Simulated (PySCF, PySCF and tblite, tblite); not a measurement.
# C4H10SSi: a path driven as ring inversion, and NMR exchange, part 2 of 2

PySCF and tblite. Atoms count from 0.

## 13. Single-point energy, minimum 1: PBE/pcSseg-1

The job: settings as JSON, then the geometry in Å.

```
{"job": {"kind": "sp", "xc": "PBE", "basis": "pcSseg-1", "pop": false}, "charge": 0, "multiplicity": 1}
C      1.398645    -0.043710    -0.457239
C      1.324948    -0.913972     0.789003
S     -0.284491    -0.827837     1.656720
C     -1.420117    -0.805325     0.229720
C     -1.536919     0.601041    -0.337678
Si     0.185720     1.425494    -0.371531
H      2.426254     0.292220    -0.592663
H      1.154744    -0.642128    -1.337346
H      2.037681    -0.579774     1.541980
H      1.521194    -1.965210     0.568280
H     -1.026732    -1.510153    -0.501889
H     -2.373396    -1.182670     0.600089
H     -1.986425     0.553611    -1.330908
H     -2.214792     1.182018     0.287340
H      0.334758     2.230100    -1.587975
H      0.429826     2.227970     0.827176
```

Log:

```text
coarse grid: 13792 points
cycle   1  E = -845.3942735975  dE =  3.694e-01  |g| = 5.728e-01  |ddm| = 3.688e+00
cycle   2  E = -845.2379769951  dE =  1.563e-01  |g| = 9.493e-01  |ddm| = 1.506e+00
cycle   3  E = -845.4800860361  dE = -2.421e-01  |g| = 1.181e-01  |ddm| = 1.069e+00
cycle   4  E = -845.4838275453  dE = -3.742e-03  |g| = 3.650e-02  |ddm| = 2.276e-01
cycle   5  E = -845.4841402024  dE = -3.127e-04  |g| = 1.070e-02  |ddm| = 5.563e-02
cycle   6  E = -845.4841677422  dE = -2.754e-05  |g| = 2.665e-03  |ddm| = 1.274e-02
cycle   7  E = -845.4841695336  dE = -1.791e-06  |g| = 7.612e-04  |ddm| = 4.576e-03
final grid: 122224 points
cycle   8  E = -845.5359129275  dE = -2.180e-05  |g| = 1.539e-02  |ddm| = 3.969e-02
cycle   9  E = -845.5357562663  dE =  1.567e-04  |g| = 2.892e-02  |ddm| = 4.035e-02
cycle  10  E = -845.5359716013  dE = -2.153e-04  |g| = 1.610e-03  |ddm| = 2.982e-02
cycle  11  E = -845.5359723728  dE = -7.715e-07  |g| = 2.914e-04  |ddm| = 3.157e-03
cycle  12  E = -845.5359723922  dE = -1.938e-08  |g| = 9.560e-05  |ddm| = 4.368e-04
cycle  13  E = -845.5359723943  dE = -2.124e-09  |g| = 2.964e-05  |ddm| = 1.192e-04
cycle  14  E = -845.5359723945  dE = -1.990e-10  |g| = 1.086e-05  |ddm| = 4.314e-05
converged SCF energy = -845.5359723945
```

It took 20 s on 1 thread of AMD EPYC 7B13, shared host; peak memory 0.48 GiB.

This run: HOMO -5.14 eV, LUMO 0.09 eV; dipole 1.57 D.

**Single-point energy, saddle of leg 2: PBE/pcSseg-1**

The job: settings as JSON, then the geometry in Å.

```
{"job": {"kind": "sp", "xc": "PBE", "basis": "pcSseg-1", "pop": false}, "charge": 0, "multiplicity": 1}
C      1.596014     0.146344    -0.332595
C      1.258771    -1.040546     0.562002
S     -0.115444    -0.689903     1.708774
C     -1.474168    -0.752562     0.493680
C     -1.512015     0.473726    -0.410498
Si     0.158402     1.398201    -0.442650
H      2.468907     0.664938     0.063362
H      1.877018    -0.217390    -1.321567
H      2.096754    -1.328852     1.195787
H      0.953598    -1.910853    -0.020622
H     -1.328688    -1.670483    -0.077525
H     -2.384105    -0.856476     1.083794
H     -1.813113     0.171178    -1.414061
H     -2.276362     1.164823    -0.055781
H      0.266146     2.117953    -1.717109
H      0.228284     2.329903     0.685008
```

Log:

```text
coarse grid: 13792 points
cycle   1  E = -845.3931790209  dE =  3.702e-01  |g| = 5.721e-01  |ddm| = 3.692e+00
cycle   2  E = -845.2440948989  dE =  1.491e-01  |g| = 9.357e-01  |ddm| = 1.490e+00
cycle   3  E = -845.4786396210  dE = -2.345e-01  |g| = 1.182e-01  |ddm| = 1.046e+00
cycle   4  E = -845.4823398211  dE = -3.700e-03  |g| = 3.718e-02  |ddm| = 2.273e-01
cycle   5  E = -845.4826688112  dE = -3.290e-04  |g| = 1.010e-02  |ddm| = 5.625e-02
cycle   6  E = -845.4826933315  dE = -2.452e-05  |g| = 2.596e-03  |ddm| = 1.333e-02
cycle   7  E = -845.4826951253  dE = -1.794e-06  |g| = 6.391e-04  |ddm| = 4.818e-03
final grid: 122224 points
cycle   8  E = -845.5344095864  dE = -1.881e-05  |g| = 1.507e-02  |ddm| = 3.741e-02
cycle   9  E = -845.5342607429  dE =  1.488e-04  |g| = 2.825e-02  |ddm| = 3.908e-02
cycle  10  E = -845.5344657287  dE = -2.050e-04  |g| = 1.581e-03  |ddm| = 2.900e-02
cycle  11  E = -845.5344664852  dE = -7.566e-07  |g| = 3.282e-04  |ddm| = 3.308e-03
cycle  12  E = -845.5344665116  dE = -2.639e-08  |g| = 8.374e-05  |ddm| = 5.415e-04
cycle  13  E = -845.5344665133  dE = -1.696e-09  |g| = 2.207e-05  |ddm| = 1.192e-04
cycle  14  E = -845.5344665134  dE = -1.094e-10  |g| = 6.543e-06  |ddm| = 2.922e-05
converged SCF energy = -845.5344665134
```

It took 20 s on 1 thread of AMD EPYC 7B13, shared host; peak memory 0.48 GiB.

Key values: HOMO -5.25 eV, LUMO 0.11 eV; dipole 1.55 D.

## 14. Barriers, rates and exchange

The job: settings as JSON, then the geometry in Å.

```
{"job": {"smiles": "C1CSCC[SiH2]1", "charge": 0, "mult": 1, "motion": "ring", "what": "6-membered ring", "atoms": [0, 1, 2, 3, 4, 5], "ring": [0, 1, 2, 3, 4, 5], "study": "path", "level": {"kind": "nmr", "xc": "PBE", "basis": "pcSseg-1"}, "fields": [200, 360, 800], "first": 2, "seed": 459, "kind": "path"}, "charge": 0, "multiplicity": 1}
C      1.561276     0.095900    -0.398602
C      1.271940    -1.007147     0.606964
S     -0.221181    -1.963822     0.187564
C     -1.501696    -0.705781     0.500436
C     -1.470637     0.425644    -0.514776
Si     0.168134     1.394546    -0.442052
H      2.515321     0.559741    -0.140597
H      1.688057    -0.357432    -1.383176
H      1.132427    -0.607894     1.613105
H      2.073969    -1.746393     0.631164
H     -2.443065    -1.255606     0.457464
H     -1.356641    -0.337636     1.517600
H     -1.617280     0.002372    -1.509955
H     -2.319612     1.085512    -0.325501
H      0.306787     2.255922    -1.616645
H      0.204602     2.171018     0.805597
```

Log:

```text
stationary points (kcal/mol above the start)
  n  kind          group   xTB      DFT    lowest mode
  0  minimum      Cs       0.00     0.00     112.8
  1  saddle       Cs      10.27    11.09    -161.5
  2  intermediate C1       2.53     4.29      82.0
  3  saddle       Cs       3.25     5.38     -46.1
  4  minimum      Cs      -0.00     0.00     111.9

GFN2-xTB energies: T/K, barrier G, reaction G (kcal/mol), k forward, k back (1/s)
 150.00     9.99     0.00     0.0173     0.0174
 200.00    10.02     0.00       94.4       94.5
 250.00    10.06     0.00   1.66e+04   1.66e+04
 298.15    10.13     0.00   4.67e+05   4.67e+05
 350.00    10.22    -0.00   6.07e+06   6.07e+06
 400.00    10.32    -0.00   3.83e+07   3.83e+07
 500.00    10.57     0.00      5e+08      5e+08

PBE/pcSseg-1 + D3(BJ) energies: T/K, barrier G, reaction G (kcal/mol), k forward, k back (1/s)
 150.00    10.82     0.00    0.00109    0.00109
 200.00    10.84     0.00       11.8       11.9
 250.00    10.89     0.00   3.14e+03   3.15e+03
 298.15    10.96     0.00   1.16e+05   1.16e+05
 350.00    11.04     0.00   1.85e+06   1.85e+06
 400.00    11.15     0.00   1.35e+07   1.35e+07
 500.00    11.39     0.00   2.17e+08   2.17e+08
```

Barriers by level (kcal/mol; entropies in cal/(mol K)). Zero-point and thermal terms come from xTB in every row. ΔG‡ leaves symmetry out; the rate counts equivalent paths (a factor of 2 or 4) and all 2 saddles; effective ΔG‡, where given, is the barrier that would give that rate by Eyring's equation alone:

```csv
level,ΔE‡,with zero-point,ΔH‡,ΔS‡,ΔG‡ (298 K),ΔE of reaction,k at 298 K (1/s),effective ΔG‡
GFN2-xTB,10.27,10.03,9.82,-1.0,10.13,0.00,4.7e+05,9.72
PBE/pcSseg-1 + D3(BJ),11.09,10.86,10.65,-1.0,10.96,0.00,1.2e+05,10.55
```

Sites that the driver pairs across this motion, and where their lines would merge (no couplings; faster rotations or exchange between molecules can average them sooner):

```csv
nucleus,sites: shielding (ppm),proton frequency (MHz),spread (Hz),coalescence (K),lines at 298 K
$^{1}$H,"H8, H11: 28.72; H9, H10: 28.62",200,21,210,1
$^{1}$H,"H8, H11: 28.72; H9, H10: 28.62",360,38,215,1
$^{1}$H,"H8, H11: 28.72; H9, H10: 28.62",800,85,222,1
$^{1}$H,"H6, H13: 30.41; H7, H12: 30.38",200,6,200,1
$^{1}$H,"H6, H13: 30.41; H7, H12: 30.38",360,11,205,1
$^{1}$H,"H6, H13: 30.41; H7, H12: 30.38",800,24,211,1
```

## 15. Results

What follows sums up all 2 parts.

```
                       quantity                               value
barrier (PBE/pcSseg-1 + D3(BJ))  ΔE‡ 11.1, ΔG‡(298 K) 11.0 kcal/mol
             barrier (GFN2-xTB)                   ΔE‡ 10.3 kcal/mol
                  rate at 298 K                         1.2e+05 s⁻¹
                end of the path   the start, renumbered or mirrored
      coalescence of $^{1}$H H8                    222 K at 800 MHz
```

What this shows: DFT puts the top 11.1 kcal/mol above the start (xTB: 10.3); the rate from the DFT barrier is 1.2e+05 s⁻¹ at 298 K. An error of 1.4 kcal/mol changes that rate tenfold. The $^{1}$H lines of H8 and its partners, 85 Hz apart at 800 MHz, merge at 222 K, so by this path alone the exchange at 298 K is fast for them; other paths were not followed. It was not proven that each saddle links the two ends.
